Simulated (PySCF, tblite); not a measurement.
# C3H7BO3: tautomers, NMR shifts, part 4 of 4

tblite 0.8.0 and PySCF 2.14.0. Atoms count from 0. Earlier steps stand in the parts before.

### 29 Single point (C3H7BO3, C=C(O)CB(O)O): BLYP-D3(BJ)/pcseg-1

Geometry: PBE0-D3(BJ)/def2-SVP.

Job settings and geometry (Å):

```
{"job": {"kind": "sp", "xc": "BLYP", "basis": "pcseg-1", "d3": "d3bj", "grid": 2, "scf": {"damp": 0.5}}, "charge": 0, "multiplicity": 1}
C      1.974123     0.149724    -1.025998
C      1.133129    -0.200214    -0.042663
O      1.104625    -1.434005     0.518489
C      0.101896     0.683225     0.572390
B     -1.383395     0.199182     0.323550
O     -1.661974    -0.508126    -0.806328
O     -2.323348     0.555801     1.247311
H      1.952061     1.155876    -1.443416
H      2.692817    -0.561655    -1.443494
H      1.747970    -1.993460     0.069077
H      0.265709     0.741438     1.661460
H      0.199537     1.708313     0.181428
H     -2.579917    -0.774238    -0.910672
H     -3.221825     0.277363     1.046787
```

Output:

```text
damping 0.50 in the first 6 cycles
final grid: 116064 points
cycle   1  E = -368.7176959705  dE =  9.646e-01  |g| = 1.183e+00  |ddm| = 3.812e+00
cycle   2  E = -368.9542514383  dE = -2.366e-01  |g| = 4.759e-01  |ddm| = 1.189e+00
cycle   3  E = -368.9854799727  dE = -3.123e-02  |g| = 2.172e-01  |ddm| = 4.474e-01
cycle   4  E = -368.9922028105  dE = -6.723e-03  |g| = 1.103e-01  |ddm| = 2.388e-01
cycle   5  E = -368.9937792577  dE = -1.576e-03  |g| = 5.483e-02  |ddm| = 1.105e-01
cycle   6  E = -368.9918597998  dE =  1.919e-03  |g| = 1.156e-01  |ddm| = 1.310e-01
cycle   7  E = -368.9832486456  dE =  8.611e-03  |g| = 2.427e-01  |ddm| = 2.698e-01
cycle   8  E = -368.9942226420  dE = -1.097e-02  |g| = 2.236e-02  |ddm| = 1.921e-01
cycle   9  E = -368.9943490384  dE = -1.264e-04  |g| = 1.051e-03  |ddm| = 2.252e-02
cycle  10  E = -368.9943491921  dE = -1.537e-07  |g| = 8.768e-04  |ddm| = 1.958e-03
cycle  11  E = -368.9943493572  dE = -1.651e-07  |g| = 1.562e-04  |ddm| = 7.134e-04
cycle  12  E = -368.9943493623  dE = -5.036e-09  |g| = 5.675e-05  |ddm| = 1.710e-04
converged SCF energy = -368.9943493623
```

It took 17 s on 1 thread of Intel Xeon at 2.70GHz, shared host.

### 30 Single point (C3H7BO3, C=C(O)CB(O)O): BLYP-D3(BJ)/pcseg-1 in toluene

Geometry: PBE0-D3(BJ)/def2-SVP.

Settings changed since step 29:

```diff
@@ -1,2 +1,2 @@
-{"job": {"kind": "sp", "xc": "BLYP", "basis": "pcseg-1", "d3": "d3bj", "grid": 2, "scf": {"damp": 0.5}}, "charge": 0, "multiplicity": 1}
+{"job": {"kind": "sp", "xc": "BLYP", "basis": "pcseg-1", "d3": "d3bj", "grid": 2, "solvent": "toluene", "scf": {"damp": 0.5}}, "charge": 0, "multiplicity": 1}
 C      1.974123     0.149724    -1.025998
```

Output:

```text
damping 0.50 in the first 6 cycles
final grid: 116064 points
cycle   1  E = -368.7342650791  dE =  9.483e-01  |g| = 1.172e+00  |ddm| = 3.812e+00
cycle   2  E = -368.9643939389  dE = -2.301e-01  |g| = 4.664e-01  |ddm| = 1.157e+00
cycle   3  E = -368.9945737128  dE = -3.018e-02  |g| = 2.117e-01  |ddm| = 4.346e-01
cycle   4  E = -369.0010145029  dE = -6.441e-03  |g| = 1.055e-01  |ddm| = 2.280e-01
cycle   5  E = -369.0024977004  dE = -1.483e-03  |g| = 5.079e-02  |ddm| = 1.025e-01
cycle   6  E = -369.0010169622  dE =  1.481e-03  |g| = 1.034e-01  |ddm| = 1.138e-01
cycle   7  E = -368.9951193730  dE =  5.898e-03  |g| = 2.071e-01  |ddm| = 2.179e-01
cycle   8  E = -369.0029759793  dE = -7.857e-03  |g| = 6.882e-03  |ddm| = 1.452e-01
cycle   9  E = -369.0029862054  dE = -1.023e-05  |g| = 8.781e-04  |ddm| = 6.719e-03
cycle  10  E = -369.0029863101  dE = -1.046e-07  |g| = 6.771e-04  |ddm| = 1.517e-03
cycle  11  E = -369.0029864191  dE = -1.090e-07  |g| = 8.726e-05  |ddm| = 5.709e-04
cycle  12  E = -369.0029864205  dE = -1.374e-09  |g| = 3.581e-05  |ddm| = 8.248e-05
converged SCF energy = -369.0029864205
```

Run time: 13 s. Hardware: 1 thread of Intel Xeon at 2.70GHz, shared host.

### 31 Tautomers: BLYP-D3(BJ)/pcseg-1

This step combines the energies above: geometries from PBE0-D3(BJ)/def2-SVP, zero-point and thermal terms from GFN2-xTB.

Job settings and geometry (Å):

```
{"job": {"kind": "ta", "tautomers": ["C=C(O)CB(O)O", "CC(O)=CB(O)O"], "geom": {"xc": "PBE0", "basis": "def2-SVP", "d3": "d3bj", "grid": 1}, "level": {"xc": "BLYP", "basis": "pcseg-1", "d3": "d3bj", "scf": {"damp": 0.5}, "solvents": ["toluene"]}}, "charge": 0, "multiplicity": 1}
C     -1.699743    -0.361794     0.748591
C     -1.236992     0.143946    -0.594073
O     -1.792885     1.054613    -1.161804
C     -0.012489    -0.519265    -1.183008
B      1.297917     0.218100    -0.690148
O      1.466055     0.380422     0.655761
O      2.184785     0.654172    -1.624934
H     -2.022479    -1.412118     0.663118
H     -2.532559     0.252963     1.112212
H     -0.862058    -0.335706     1.462604
H     -0.067426    -0.468315    -2.278577
H      0.051560    -1.573285    -0.864475
H      2.263352     0.847163     0.923137
H      2.958804     1.112168    -1.283473
```

Output (the driver's rows laid out field by field):

```text
tautomers, BLYP-D3(BJ)/pcseg-1 // PBE0-D3(BJ)/def2-SVP

row 1
  formula                 C3H7BO3
  charge                  0
  multiplicity            1
  smiles                  CC(=O)CB(O)O
  kept                    yes
  pieces                  1
  point_group             C1
  electronic              0.0
  enthalpy                0.0
  free_energy             0.0
  solution                toluene 0.0
  share_gas               0.5562
  share_solution          toluene 0.9809

row 2
  formula                 C3H7BO3
  charge                  0
  multiplicity            1
  smiles                  C/C(O)=C/B(O)O
  kept                    yes
  pieces                  1
  point_group             C1
  electronic              -0.93
  enthalpy                0.33
  free_energy             0.56
  solution                toluene 9.76
  share_gas               0.4438
  share_solution          toluene 0.01913

row 3
  formula                 C3H7BO3
  charge                  0
  multiplicity            1
  smiles                  C=C(O)CB(O)O
  kept                    yes
  pieces                  1
  point_group             C1
  electronic              68.22
  enthalpy                66.59
  free_energy             67.07
  solution                toluene 66.98
  share_gas               9.888e-13
  share_solution          toluene 1.808e-12
```

Run time: 1.7 min. Hardware: 1 thread of Intel Xeon at 2.70GHz, shared host.

Energies above the first form (kJ/mol, gas phase, 298 K for the thermal columns):

| no. | tautomer | electronic | enthalpy | free energy |
| --- | --- | --- | --- | --- |
| form 0 | CC(=O)CB(O)O | 0.0 | 0.0 | 0.0 |
| form 1 | C/C(O)=C/B(O)O | -0.9 | 0.3 | 0.6 |
| form 2 | C=C(O)CB(O)O | 68.2 | 66.6 | 67.1 |

Free energies in a continuum (kJ/mol, same sign): toluene: form 0 0.0, form 1 9.8, form 2 67.0.

Shares at 298 K in the gas phase: 0: 56 %, 1: 44 %, 2: 0 %.

### 32 Summary of results

The summary covers parts 1 to 4.

```
                                               quantity                  value
              strongest single infrared mode (GFN2-xTB)  1292 cm⁻¹, 547 km/mol
                           zero-point energy (GFN2-xTB)          66.2 kcal/mol
                                            point group                     C1
                   rotational constants (main isotopes)   4.40, 1.73, 1.44 GHz
ΔH above the first form, form 0 (PBE0-D3(BJ)/def2-TZVP)             0.0 kJ/mol
ΔH above the first form, form 1 (PBE0-D3(BJ)/def2-TZVP)            -5.7 kJ/mol
ΔH above the first form, form 2 (PBE0-D3(BJ)/def2-TZVP)            57.2 kJ/mol
  ΔH above the first form, form 0 (BLYP-D3(BJ)/pcseg-1)             0.0 kJ/mol
  ΔH above the first form, form 1 (BLYP-D3(BJ)/pcseg-1)             0.3 kJ/mol
```

**Reading.** No mode is imaginary among the 36: a minimum at this level. The strongest single mode, at 1292 cm⁻¹, moves mainly B4. Unscaled tight-binding wavenumbers are off by several per cent, some by more. Its intensities can rank the bands wrongly. Relaxing lowered the energy by 0.045 eV in 7 steps; the close pair that moved most is C3–B4, from 1.607 to 1.582 Å (PBE0/def2-SVP). At PBE0-D3(BJ)/def2-TZVP the ΔH above the first form runs from -5.7 kJ/mol (form 1) to 57.2 kJ/mol (form 2). At BLYP-D3(BJ)/pcseg-1 the ΔH above the first form runs from 0.0 kJ/mol (form 0) to 66.6 kJ/mol (form 2).
